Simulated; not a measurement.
# C4H10BClO2: relaxing the atoms and harmonic vibrations, part 2 of 3

The task, for C4H10BClO2: 3 runs in a chain (relaxing the atoms and harmonic vibrations).

DFT PBE+D3(BJ), Gaussian basis def2-SVP, and further levels as typed in the inputs. The steps go on from the part before.

### Step 3. Relaxing the atoms: B3LYP+D3(BJ), Gaussian basis def2-TZVP

It takes the final geometry of step 2.

The input, input.yaml:

```yaml
relax:
  f_tol: 0.001
  max_steps: 200
crystal:
  periodic: [false, false, false]
  atoms:
    - { symbol: C, position_ang: [-3.50392764, 0.30545767, 0.50310654] }
    - { symbol: C, position_ang: [-2.44362812, -0.06556008, -0.51742039] }
    - { symbol: O, position_ang: [-1.15974114, 0.29189232, -0.00639526] }
    - { symbol: B, position_ang: [0.02042584, -0.18054212, -0.47938459] }
    - { symbol: Cl, position_ang: [0.07039409, -1.36675493, -1.8370172] }
    - { symbol: O, position_ang: [1.16173057, 0.26380748, 0.10343843] }
    - { symbol: C, position_ang: [2.47904564, -0.12551408, -0.28437235] }
    - { symbol: C, position_ang: [3.44743658, 0.22417032, 0.83066129] }
    - { symbol: H, position_ang: [-3.34555175, -0.24432696, 1.45214757] }
    - { symbol: H, position_ang: [-4.5126137, 0.05514277, 0.11838901] }
    - { symbol: H, position_ang: [-3.47406539, 1.39045244, 0.72610933] }
    - { symbol: H, position_ang: [-2.61588757, 0.47236855, -1.47661516] }
    - { symbol: H, position_ang: [-2.47288403, -1.1524921, -0.74975631] }
    - { symbol: H, position_ang: [2.7532809, 0.4046747, -1.22394036] }
    - { symbol: H, position_ang: [2.50416916, -1.21368102, -0.51138175] }
    - { symbol: H, position_ang: [4.48152826, -0.05121567, 0.54268761] }
    - { symbol: H, position_ang: [3.42258886, 1.31037716, 1.04831801] }
    - { symbol: H, position_ang: [3.18769744, -0.31825945, 1.76142758] }
basis:
  gaussian: { orbitals: def2-TZVP }
hamiltonian:
  xc: { name: B3LYP }
  dispersion: d3bj
```

Run with:

```console
> dft run input.yaml --threads 2 --pin off --max-ram 6144MiB --backend cpu --events-out ev --progress --plain --runs-dir out
```

Output:

```text
Warning: RAYON_NUM_THREADS=2 ignored (pool sized by the plan → 2); use --threads N
The last accepted step is kept in <dir> (removed where the run ends without a failure and the disk answers)
Engine: dft, aarch64-unknown-linux-gnu
Functional definition: B3LYP
  parameter a0 = 0.2
  parameter ax = 0.72
  parameter ac = 0.81
  exchange = (1 - a0 - ax)*slater_x + ax*b88_x + a0*exact_x
  correlation = (1 - ac)*vwn_rpa_c + ac*lyp_c
1894 factors; their error is unknown
mean field evaluation 1: about -21596.9649 eV, gradient 8.8e1 eV
mean field evaluation 2: about -21578.5589 eV, gradient 1.3e2 eV
mean field evaluation 4: about -21612.6866 eV, gradient 6.8e0 eV
mean field evaluation 8: about -21612.7762 eV, gradient 4.1e-1 eV
mean field evaluation 16: about -21612.7795 eV, gradient 8.2e-3 eV
mean field -21612.77951877 eV, -794.2549976468 hartree, gradient 3.2e-5 eV, S^2 0.000000; 0 other end points of the search recorded, 0 dependent functions left out
the calculation of the forces begins
reference -21612.77989089 eV, -794.2550113217 hartree; 36, 36 occupied and 278, 278 virtual orbitals, 1894 factors
relax step   1: F+E_penalty+E_count = -21613.41809966 eV  Δ(F+E_penalty+E_count) = +0.000e0 eV  max|allowed force component| = 5.945e-1 eV/Å  Δτ_max = 0.0000 Å  (32 SCF iters, accepted)
these checks for a lower state are left out or cut short: starts, cluster_reference, orbital_swaps, neighbouring_geometries, increment
1894 factors; their error is unknown
mean field -21612.83231800 eV, -794.2569379825 hartree, gradient 1.2e-5 eV, S^2 0.000000; 0 other end points of the search recorded, 0 dependent functions left out
the calculation of the forces begins
reference -21612.83268751 eV, -794.2569515617 hartree; 36, 36 occupied and 278, 278 virtual orbitals, 1894 factors
relax step   2: F+E_penalty+E_count = -21613.47304225 eV  Δ(F+E_penalty+E_count) = -5.494e-2 eV  max|allowed force component| = 2.115e-1 eV/Å  Δτ_max = 0.0345 Å  (32 SCF iters, accepted)
these checks for a lower state are left out or cut short: starts, cluster_reference, orbital_swaps, neighbouring_geometries, increment
1894 factors; their error is unknown
mean field evaluation 32: about -21612.8379 eV, gradient 3.8e-4 eV
mean field -21612.83792892 eV, -794.2571441801 hartree, gradient 1.2e-5 eV, S^2 0.000000; 0 other end points of the search recorded, 0 dependent functions left out
the calculation of the forces begins
reference -21612.83829717 eV, -794.2571577129 hartree; 36, 36 occupied and 278, 278 virtual orbitals, 1894 factors
relax step   3: F+E_penalty+E_count = -21613.47936714 eV  Δ(F+E_penalty+E_count) = -6.325e-3 eV  max|allowed force component| = 1.288e-1 eV/Å  Δτ_max = 0.0231 Å  (32 SCF iters, accepted)
these checks for a lower state are left out or cut short: starts, cluster_reference, orbital_swaps, neighbouring_geometries, increment
1894 factors; their error is unknown
mean field -21612.83802032 eV, -794.2571475389 hartree, gradient 1.3e-5 eV, S^2 0.000000; 0 other end points of the search recorded, 0 dependent functions left out
the calculation of the forces begins
reference -21612.83838872 eV, -794.2571610775 hartree; 36, 36 occupied and 278, 278 virtual orbitals, 1894 factors
relax step   4: F+E_penalty+E_count = -21613.47949388 eV  Δ(F+E_penalty+E_count) = -1.267e-4 eV  max|allowed force component| = 1.464e-1 eV/Å  Δτ_max = 0.0507 Å  (30 SCF iters, accepted)
these checks for a lower state are left out or cut short: starts, cluster_reference, orbital_swaps, neighbouring_geometries, increment
1894 factors; their error is unknown
mean field -21612.84053903 eV, -794.2572400997 hartree, gradient 9.2e-6 eV, S^2 0.000000; 0 other end points of the search recorded, 0 dependent functions left out
the calculation of the forces begins
reference -21612.84090771 eV, -794.2572536485 hartree; 36, 36 occupied and 278, 278 virtual orbitals, 1894 factors
relax step   5: F+E_penalty+E_count = -21613.48197866 eV  Δ(F+E_penalty+E_count) = -2.485e-3 eV  max|allowed force component| = 1.020e-1 eV/Å  Δτ_max = 0.0708 Å  (31 SCF iters, accepted)
these checks for a lower state are left out or cut short: starts, cluster_reference, orbital_swaps, neighbouring_geometries, increment
1894 factors; their error is unknown
mean field -21612.84183825 eV, -794.2572878453 hartree, gradient 1.2e-5 eV, S^2 0.000000; 0 other end points of the search recorded, 0 dependent functions left out
the calculation of the forces begins
reference -21612.84220673 eV, -794.2573013867 hartree; 36, 36 occupied and 278, 278 virtual orbitals, 1894 factors
relax step   6: F+E_penalty+E_count = -21613.48337351 eV  Δ(F+E_penalty+E_count) = -1.395e-3 eV  max|allowed force component| = 3.422e-2 eV/Å  Δτ_max = 0.0181 Å  (31 SCF iters, accepted)
these checks for a lower state are left out or cut short: starts, cluster_reference, orbital_swaps, neighbouring_geometries, increment
1894 factors; their error is unknown
mean field -21612.84354631 eV, -794.2573506155 hartree, gradient 1.2e-5 eV, S^2 0.000000; 0 other end points of the search recorded, 0 dependent functions left out
the calculation of the forces begins
reference -21612.84391418 eV, -794.2573641344 hartree; 36, 36 occupied and 278, 278 virtual orbitals, 1894 factors
relax step   7: F+E_penalty+E_count = -21613.48492451 eV  Δ(F+E_penalty+E_count) = -1.551e-3 eV  max|allowed force component| = 4.330e-2 eV/Å  Δτ_max = 0.0780 Å  (30 SCF iters, accepted)
these checks for a lower state are left out or cut short: starts, cluster_reference, orbital_swaps, neighbouring_geometries, increment
1894 factors; their error is unknown
mean field evaluation 64: about -21612.7756 eV, gradient 4.3e0 eV
mean field -21612.84430998 eV, -794.2573786799 hartree, gradient 1.3e-5 eV, S^2 0.000000; 0 other end points of the search recorded, 0 dependent functions left out
the calculation of the forces begins
reference -21612.84467728 eV, -794.2573921777 hartree; 36, 36 occupied and 278, 278 virtual orbitals, 1894 factors
relax step   8: F+E_penalty+E_count = -21613.48585536 eV  Δ(F+E_penalty+E_count) = -9.309e-4 eV  max|allowed force component| = 5.692e-2 eV/Å  Δτ_max = 0.0923 Å  (30 SCF iters, accepted)
these checks for a lower state are left out or cut short: starts, cluster_reference, orbital_swaps, neighbouring_geometries, increment
1894 factors; their error is unknown
mean field -21612.84426574 eV, -794.2573770538 hartree, gradient 1.2e-5 eV, S^2 0.000000; 0 other end points of the search recorded, 0 dependent functions left out
the calculation of the forces begins
reference -21612.84463277 eV, -794.2573905422 hartree; 36, 36 occupied and 278, 278 virtual orbitals, 1894 factors
relax step   9: F+E_penalty+E_count = -21613.48649187 eV  Δ(F+E_penalty+E_count) = -6.365e-4 eV  max|allowed force component| = 8.607e-2 eV/Å  Δτ_max = 0.0144 Å  (32 SCF iters, accepted)
these checks for a lower state are left out or cut short: starts, cluster_reference, orbital_swaps, neighbouring_geometries, increment
1894 factors; their error is unknown
mean field -21612.84483317 eV, -794.2573979068 hartree, gradient 1.2e-5 eV, S^2 0.000000; 0 other end points of the search recorded, 0 dependent functions left out
the calculation of the forces begins
reference -21612.84520015 eV, -794.2574113929 hartree; 36, 36 occupied and 278, 278 virtual orbitals, 1894 factors
relax step  10: F+E_penalty+E_count = -21613.48715604 eV  Δ(F+E_penalty+E_count) = -6.642e-4 eV  max|allowed force component| = 1.393e-2 eV/Å  Δτ_max = 0.0198 Å  (32 SCF iters, accepted)
these checks for a lower state are left out or cut short: starts, cluster_reference, orbital_swaps, neighbouring_geometries, increment
1894 factors; their error is unknown
mean field -21612.84497798 eV, -794.2574032284 hartree, gradient 1.2e-5 eV, S^2 0.000000; 0 other end points of the search recorded, 0 dependent functions left out
the calculation of the forces begins
reference -21612.84534490 eV, -794.2574167124 hartree; 36, 36 occupied and 278, 278 virtual orbitals, 1894 factors
relax step  11: F+E_penalty+E_count = -21613.48735776 eV  Δ(F+E_penalty+E_count) = -2.017e-4 eV  max|allowed force component| = 1.280e-2 eV/Å  Δτ_max = 0.0281 Å  (32 SCF iters, accepted)
these checks for a lower state are left out or cut short: starts, cluster_reference, orbital_swaps, neighbouring_geometries, increment
1894 factors; their error is unknown
mean field evaluation 96: about -21612.8448 eV, gradient 7.5e-3 eV
mean field -21612.84481001 eV, -794.2573970555 hartree, gradient 1.2e-5 eV, S^2 0.000000; 0 other end points of the search recorded, 0 dependent functions left out
the calculation of the forces begins
reference -21612.84517688 eV, -794.2574105379 hartree; 36, 36 occupied and 278, 278 virtual orbitals, 1894 factors
relax step  12: F+E_penalty+E_count = -21613.48728304 eV  Δ(F+E_penalty+E_count) = +7.472e-5 eV  max|allowed force component| = 5.136e-2 eV/Å  Δτ_max = 0.0192 Å  (31 SCF iters, rejected (line search))
these checks for a lower state are left out or cut short: starts, cluster_reference, orbital_swaps, neighbouring_geometries, increment
1894 factors; their error is unknown
mean field -21612.84502959 eV, -794.2574051250 hartree, gradient 1.2e-5 eV, S^2 0.000000; 0 other end points of the search recorded, 0 dependent functions left out
the calculation of the forces begins
reference -21612.84539650 eV, -794.2574186084 hartree; 36, 36 occupied and 278, 278 virtual orbitals, 1894 factors
relax step  13: F+E_penalty+E_count = -21613.48739355 eV  Δ(F+E_penalty+E_count) = -3.579e-5 eV  max|allowed force component| = 1.492e-2 eV/Å  Δτ_max = 0.0093 Å  (32 SCF iters, accepted)
these checks for a lower state are left out or cut short: starts, cluster_reference, orbital_swaps, neighbouring_geometries, increment
1894 factors; their error is unknown
mean field -21612.84505308 eV, -794.2574059882 hartree, gradient 1.2e-5 eV, S^2 0.000000; 0 other end points of the search recorded, 0 dependent functions left out
the calculation of the forces begins
reference -21612.84541998 eV, -794.2574194716 hartree; 36, 36 occupied and 278, 278 virtual orbitals, 1894 factors
relax step  14: F+E_penalty+E_count = -21613.48742186 eV  Δ(F+E_penalty+E_count) = -2.831e-5 eV  max|allowed force component| = 2.164e-3 eV/Å  Δτ_max = 0.0092 Å  (31 SCF iters, accepted)
these checks for a lower state are left out or cut short: starts, cluster_reference, orbital_swaps, neighbouring_geometries, increment
1894 factors; their error is unknown
mean field -21612.84506225 eV, -794.2574063252 hartree, gradient 1.2e-5 eV, S^2 0.000000; 0 other end points of the search recorded, 0 dependent functions left out
the calculation of the forces begins
reference -21612.84542916 eV, -794.2574198089 hartree; 36, 36 occupied and 278, 278 virtual orbitals, 1894 factors
relax step  15: F+E_penalty+E_count = -21613.48742297 eV  Δ(F+E_penalty+E_count) = -1.112e-6 eV  max|allowed force component| = 1.936e-3 eV/Å  Δτ_max = 0.0007 Å  (33 SCF iters, accepted)
these checks for a lower state are left out or cut short: starts, cluster_reference, orbital_swaps, neighbouring_geometries, increment
1894 factors; their error is unknown
mean field -21612.84507963 eV, -794.2574069638 hartree, gradient 1.2e-5 eV, S^2 0.000000; 0 other end points of the search recorded, 0 dependent functions left out
the calculation of the forces begins
reference -21612.84544656 eV, -794.2574204482 hartree; 36, 36 occupied and 278, 278 virtual orbitals, 1894 factors
relax step  16: F+E_penalty+E_count = -21613.48742404 eV  Δ(F+E_penalty+E_count) = -1.061e-6 eV  max|allowed force component| = 7.234e-4 eV/Å  Δτ_max = 0.0015 Å  (33 SCF iters, accepted)
1894 factors; their error is unknown
mean field evaluation 128: about -21612.8339 eV, gradient 3.6e-4 eV
mean field -21612.84507963 eV, -794.2574069638 hartree, gradient 1.2e-5 eV, S^2 0.000000; 1 other end points of the search recorded, 0 dependent functions left out
the calculation of the forces begins
reference -21612.84544656 eV, -794.2574204482 hartree; 36, 36 occupied and 278, 278 virtual orbitals, 1894 factors
Total energy: -21613.48779096 eV, -794.2810261697 hartree
Atom 0 at    -3.513008     0.347082     0.474476 Å, force    -0.000109     0.000176    -0.000007 eV/Å
Atom 1 at    -2.441997    -0.141615    -0.474509 Å, force     0.000721     0.000295     0.000046 eV/Å
Atom 2 at    -1.162377     0.099015     0.119862 Å, force     0.000441     0.000041     0.000248 eV/Å
Atom 3 at     0.018546    -0.214364    -0.446926 Å, force     0.000008    -0.000528    -0.000569 eV/Å
Atom 4 at     0.085804    -0.996442    -2.068857 Å, force    -0.000002     0.000255     0.000138 eV/Å
Atom 5 at     1.147935     0.071355     0.229002 Å, force    -0.000447     0.000109     0.000182 eV/Å
Atom 6 at     2.471762    -0.200573    -0.242321 Å, force    -0.000723     0.000276    -0.000014 eV/Å
Atom 7 at     3.459978     0.264970     0.803222 Å, force     0.000115     0.000168     0.000014 eV/Å
Atom 8 at    -3.454283    -0.180900     1.426959 Å, force     0.000039    -0.000261     0.000413 eV/Å
Atom 9 at    -4.500649     0.174588     0.042568 Å, force    -0.000327    -0.000098    -0.000120 eV/Å
Atom 10 at    -3.400273     1.414783     0.666185 Å, force    -0.000038     0.000329     0.000036 eV/Å
Atom 11 at    -2.497688     0.381212    -1.432090 Å, force    -0.000172     0.000119    -0.000405 eV/Å
Atom 12 at    -2.551249    -1.210264    -0.673060 Å, force    -0.000068    -0.000490     0.000036 eV/Å
Atom 13 at     2.629625     0.318619    -1.190436 Å, force     0.000213     0.000138    -0.000384 eV/Å
Atom 14 at     2.573945    -1.271947    -0.429652 Å, force     0.000061    -0.000473     0.000021 eV/Å
Atom 15 at     4.479523     0.068296     0.466204 Å, force     0.000336    -0.000111    -0.000095 eV/Å
Atom 16 at     3.354977     1.335467     0.983383 Å, force     0.000037     0.000327     0.000050 eV/Å
Atom 17 at     3.299427    -0.259286     1.745992 Å, force    -0.000086    -0.000274     0.000409 eV/Å
Dipole moment:     0.001408    -0.016154    -0.033879 e Å
```

It took 4.8 min on 2 threads of Arm Neoverse V1, shared host; peak memory 1.2 GiB.

Step by step:

```
step  E - E(step 1) (eV)  largest force component (eV/Å)
   1              0.0000                          0.5945
   2             -0.0549                          0.2115
   3             -0.0613                          0.1288
   4             -0.0614                          0.1464
   5             -0.0639                          0.1020
   6             -0.0653                          0.0342
   7             -0.0668                          0.0433
   8             -0.0678                          0.0569
   9             -0.0684                          0.0861
  10             -0.0691                          0.0139
  11             -0.0693                          0.0128
  12             -0.0692                          0.0514
  13             -0.0693                          0.0149
  14             -0.0693                          0.0022
  15             -0.0693                          0.0019
  16             -0.0693                          0.0007
```

Step 1 is the start. Step 12 was tried and not accepted.

Before: Bond lengths (14 of 17 bonds, heavy atoms first): C1–C2 1.518 Å, C2–O3 1.427 Å, O3–B4 1.356 Å, B4–Cl5 1.804 Å, B4–O6 1.356 Å, O6–C7 1.427 Å, C7–C8 1.518 Å, C1–H9 1.108 Å, C1–H10 1.108 Å, C1–H11 1.108 Å, C2–H12 1.113 Å, C2–H13 1.112 Å, C7–H14 1.113 Å, C7–H15 1.112 Å. Angles (14 of 29 angles, heavy atoms first): C1–C2–O3 109.1°, C2–O3–B4 124.8°, O3–B4–Cl5 121.0°, O3–B4–O6 117.9°, Cl5–B4–O6 121.0°, B4–O6–C7 124.8°, O6–C7–C8 109.1°, C1–C2–H12 110.7°, C1–C2–H13 111.2°, O3–C2–H12 109.1°, O3–C2–H13 110.1°, C2–C1–H9 110.8°, C2–C1–H10 110.3°, C2–C1–H11 110.8°.

After: Bond lengths (14 of 17 bonds, heavy atoms first): C1–C2 1.512 Å, C2–O3 1.431 Å, O3–B4 1.347 Å, B4–Cl5 1.802 Å, B4–O6 1.347 Å, O6–C7 1.431 Å, C7–C8 1.512 Å, C1–H9 1.091 Å, C1–H10 1.092 Å, C1–H11 1.091 Å, C2–H12 1.092 Å, C2–H13 1.092 Å, C7–H14 1.092 Å, C7–H15 1.092 Å. Angles (14 of 29 angles, heavy atoms first): C1–C2–O3 108.6°, C2–O3–B4 124.8°, O3–B4–Cl5 120.8°, O3–B4–O6 118.3°, Cl5–B4–O6 120.8°, B4–O6–C7 124.8°, O6–C7–C8 108.6°, C1–C2–H12 111.1°, C1–C2–H13 111.1°, O3–C2–H12 109.2°, O3–C2–H13 109.2°, C2–C1–H9 110.7°, C2–C1–H10 110.0°, C2–C1–H11 110.7°.

(Continued in part 3 of 3.)
